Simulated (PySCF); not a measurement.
**NaSb (triplet): changing the method**

Starting from one script, swap the method and compare what comes out for NaSb (triplet).

The runs use PySCF 2.14.0; each script names its method and basis.

4 further runs of the same task are left out: 3 for a known fault of the program, 1 that didn't finish.

## 1. The system as given

NaSb (triplet): 2 atoms, charge 0, spin multiplicity 3.

Bond lengths: Na1–Sb2 2.940 Å.

## 2. The base run

Input file input.py:

```python
from pyscf import gto, scf

mol = gto.M(
    atom='Na 0 0 0; Sb 0 0 2.94',
    basis='x2c-svpall',
    charge=0,
    spin=2,
    verbose=3,
)
mf = scf.ROHF(mol)
mf = mf.sfx2c1e()
mf.kernel()
mf.dip_moment()
print('orbital energies (hartree):', mf.mo_energy[..., max(0, mol.nelec[1]-3):mol.nelec[0]+3].round(4))
```

The run is started by

```bash
$ OMP_NUM_THREADS=1 python input.py
```

The log of this run is left out.

It gives: E(SCF) = -6639.399977 Eh, μ = 7.90 D.

The bond length is a typed value, not an optimised one. The triplet is typed in the script; nothing here shows that it is the ground state.

## 3. UHF

Edit 1 changes SCF type: ROHF → UHF.

Input file input.py:

```python
from pyscf import gto, scf

mol = gto.M(
    atom='Na 0 0 0; Sb 0 0 2.94',
    basis='x2c-svpall',
    charge=0,
    spin=2,
    verbose=3,
)
mf = scf.UHF(mol)
mf = mf.sfx2c1e()
mf.kernel()
mf.dip_moment()
print('orbital energies (hartree):', [e[max(0, n-3):n+3].round(4) for e, n in zip(mf.mo_energy, mol.nelec)])
```

The run is started by

```bash
$ OMP_NUM_THREADS=1 python input.py
```

Log:

```text
converged SCF energy = -6639.40493619778  <S^2> = 2.1098713  2S+1 = 3.0723745
Dipole moment(X, Y, Z, Debye):  0.00000,  0.00000, -6.89237
orbital energies (hartree): [array([-0.2752, -0.2752, -0.2577,  0.0052,  0.0856,  0.0856]), array([-1.5246, -0.4911, -0.1963,  0.0025,  0.0505,  0.0505])]
```

Wall time 2 s (1 thread of Intel Xeon Platinum 8488C, shared host).

This run: E(SCF) = -6639.404936 Eh (-0.1349 eV from the base), ⟨S²⟩ = 2.110, μ = 6.89 D.

## 4. MP2 (UHF)

Edit 2 changes step after the SCF: none → mp2; SCF type: ROHF → UHF; frozen orbitals: none → 19.

Input file input.py:

```python
from pyscf import gto, scf, mp

mol = gto.M(
    atom='Na 0 0 0; Sb 0 0 2.94',
    basis='x2c-svpall',
    charge=0,
    spin=2,
    verbose=3,
)
mf = scf.UHF(mol)
mf = mf.sfx2c1e()
mf.kernel()
mp.MP2(mf, frozen=19).kernel()
mf.dip_moment()
print('orbital energies (hartree):', [e[max(0, n-3):n+3].round(4) for e, n in zip(mf.mo_energy, mol.nelec)])
```

The run is started by

```bash
$ OMP_NUM_THREADS=1 python input.py
```

Log:

```text
converged SCF energy = -6639.40493619778  <S^2> = 2.1098713  2S+1 = 3.0723745
E(UMP2) = -6639.48798342053  E_corr = -0.083047222756258
E(SCS-UMP2) = -6639.48318563069  E_corr = -0.0782494329149966
Dipole moment(X, Y, Z, Debye):  0.00000,  0.00000, -6.89237
orbital energies (hartree): [array([-0.2752, -0.2752, -0.2577,  0.0052,  0.0856,  0.0856]), array([-1.5246, -0.4911, -0.1963,  0.0025,  0.0505,  0.0505])]
```

Wall time 3.6 s (1 thread of Intel Xeon Platinum 8488C, shared host).

Outcome: E(SCF) = -6639.404936 Eh (-0.1349 eV from the base), E(MP2) − E(SCF) = -0.08305 Eh, ⟨S²⟩ = 2.110, μ = 6.89 D (of the SCF density).

## 5. Population analysis

Edit 3 changes step after the SCF: none → analyze.

input.py, as its differences from that of step 2:

```diff
@@ -12,3 +12,3 @@
 mf.kernel()
-mf.dip_moment()
+mf.analyze()
 print('orbital energies (hartree):', mf.mo_energy[..., max(0, mol.nelec[1]-3):mol.nelec[0]+3].round(4))
```

The run is started by

```bash
$ OMP_NUM_THREADS=1 python input.py
```

Log:

```text
converged SCF energy = -6639.39997740815
**** MO energy ****
                Roothaan           | alpha              | beta
MO #1   energy= -1125.92211527363  | -1125.92346542373  | -1125.92076512353  occ= 2
MO #2   energy= -174.684637198229  | -174.685498002745  | -174.683776393712  occ= 2
MO #3   energy= -156.691816443946  | -156.693925212176  | -156.689707675716  occ= 2
MO #4   energy= -156.691816443941  | -156.693925212171  | -156.689707675711  occ= 2
MO #5   energy= -156.691351213628  | -156.691792347725  | -156.690910079531  occ= 2
MO #6   energy= -40.5383193145192  | -40.5383574899102  | -40.5382811391282  occ= 2
MO #7   energy= -35.650230189796   | -35.6520186876428  | -35.6484416919492  occ= 2
MO #8   energy= -29.6204400443094  | -29.6237681480514  | -29.6171119405674  occ= 2
MO #9   energy= -29.6204400442887  | -29.6237681480306  | -29.6171119405465  occ= 2
MO #10  energy= -29.6182237483034  | -29.6189587799718  | -29.6174887166349  occ= 2
MO #11  energy= -20.381281562364   | -20.383022511951   | -20.3795406127771  occ= 2
MO #12  energy= -20.381281562363   | -20.38302251195    | -20.379540612776   occ= 2
MO #13  energy= -20.379145745049   | -20.3802031776178  | -20.3780883124801  occ= 2
MO #14  energy= -20.37914574503    | -20.3802031775988  | -20.3780883124611  occ= 2
MO #15  energy= -20.3784357363928  | -20.3792577448582  | -20.3776137279273  occ= 2
MO #16  energy= -6.38365337436389  | -6.38947087633414  | -6.37783587239362  occ= 2
MO #17  energy= -4.44576252849243  | -4.45454920180029  | -4.43697585517973  occ= 2
MO #18  energy= -4.44576252849061  | -4.45454920179882  | -4.43697585517755  occ= 2
MO #19  energy= -4.44027099643201  | -4.44224563272937  | -4.43829636013461  occ= 2
MO #20  energy= -2.81996134605729  | -2.82004102482103  | -2.81988166729356  occ= 2
MO #21  energy= -1.53320305641598  | -1.53338327488295  | -1.53302283791195  occ= 2
MO #22  energy= -1.5332030564069   | -1.53338327487442  | -1.53302283790232  occ= 2
MO #23  energy= -1.53215477135456  | -1.53228197708357  | -1.53202756562561  occ= 2
MO #24  energy= -1.52759285691845  | -1.53560668377934  | -1.51957903005755  occ= 2
MO #25  energy= -1.52759285689077  | -1.53560668375169  | -1.51957903002988  occ= 2
MO #26  energy= -1.52087171133888  | -1.52569025905836  | -1.51605316358659  occ= 2
MO #27  energy= -1.52087171133328  | -1.52569025905236  | -1.51605316358136  occ= 2
MO #28  energy= -1.51864717283614  | -1.5222752834365   | -1.51501906223579  occ= 2
MO #29  energy= -0.562840972539883 | -0.633358502698059 | -0.492323442381674 occ= 2
MO #30  energy= -0.221194401751014 | -0.239237431150562 | -0.203151372351433 occ= 2
MO #31  energy= -0.0868493476041107 | -0.261327565620686 | 0.0876284552389165 occ= 1
MO #32  energy= -0.0868493475917921 | -0.261327565614529 | 0.0876284552573687 occ= 1
MO #33  energy= -0.0002292972546728 | -0.00215691942840545 | 0.00169832491913094 occ= 0
MO #34  energy= 0.0829824943456235 | 0.0782647365616237 | 0.0877005663292286 occ= 0
MO #35  energy= 0.0829824943601336 | 0.0782647365778584 | 0.0877005663420133 occ= 0
MO #36  energy= 0.115232429564459  | 0.112831664945841  | 0.117633194183019  occ= 0
MO #37  energy= 0.173967199401932  | 0.169326435117431  | 0.178607963686507  occ= 0
MO #38  energy= 0.343500310993196  | 0.339834293421116  | 0.347166328565262  occ= 0
MO #39  energy= 0.343500310999364  | 0.33983429342625   | 0.347166328572476  occ= 0
MO #40  energy= 0.350434946752752  | 0.339182192141179  | 0.361687719676004  occ= 0
MO #41  energy= 0.35043494676529   | 0.339182192155184  | 0.361687719687055  occ= 0
MO #42  energy= 0.402268208913939  | 0.38768118930199   | 0.416855228525973  occ= 0
MO #43  energy= 0.467472042897628  | 0.455846062085097  | 0.479098023710222  occ= 0
MO #44  energy= 0.55398327120065   | 0.502708533434644  | 0.605258008966679  occ= 0
MO #45  energy= 0.553983271212006  | 0.502708533447036  | 0.605258008976929  occ= 0
MO #46  energy= 0.627243805642529  | 0.602347978010949  | 0.652139619331484  occ= 0
MO #47  energy= 0.627243805651767  | 0.602347978018372  | 0.652139619342583  occ= 0
MO #48  energy= 0.628241801551515  | 0.61521021832184   | 0.641273384781216  occ= 0
MO #49  energy= 0.77312991863085   | 0.746561473217121  | 0.799698460574784  occ= 0
MO #50  energy= 0.7731299186578    | 0.746561473244297  | 0.799698460601689  occ= 0
MO #51  energy= 0.853064956474267  | 0.845262385007662  | 0.860867527940873  occ= 0
 ** Mulliken atomic charges  **
charge of    0Na =      0.53685
charge of    1Sb =     -0.53685
Dipole moment(X, Y, Z, Debye):  0.00000, -0.00000, -7.89581
orbital energies (hartree): [-1.5186e+00 -5.6280e-01 -2.2120e-01 -8.6800e-02 -8.6800e-02 -2.0000e-04
  8.3000e-02  8.3000e-02]
```

Run time: 2.6 s. Hardware: 1 thread of Intel Xeon Platinum 8488C, shared host.

Result: E(SCF) = -6639.399977 Eh (no change), μ = 7.90 D.

## 6. All runs together

| run | E(SCF) (hartree) | from base (eV) | gap, α spin (eV) | SCF dipole (D) | after the SCF |
| --- | --- | --- | --- | --- | --- |
| base | -6639.399977 | 0 | n/a | 7.90 | n/a |
| UHF | -6639.404936 | -0.1349 | 7.15 | 6.89 | n/a |
| MP2 (UHF) | -6639.404936 | -0.1349 | 7.15 | 6.89 | MP2 correlation -2.260 eV, core frozen |
| population analysis | -6639.399977 | 0.0000 | n/a | 7.90 | n/a |

Wall time on 1 thread of Intel Xeon Platinum 8488C, shared host, start-up included: base 2.1 s; UHF 2 s; MP2 (UHF) 3.6 s; population analysis 2.6 s.

Total energies from different bases, Hamiltonians or methods carry different errors, so properties are taken as differences within one set-up.
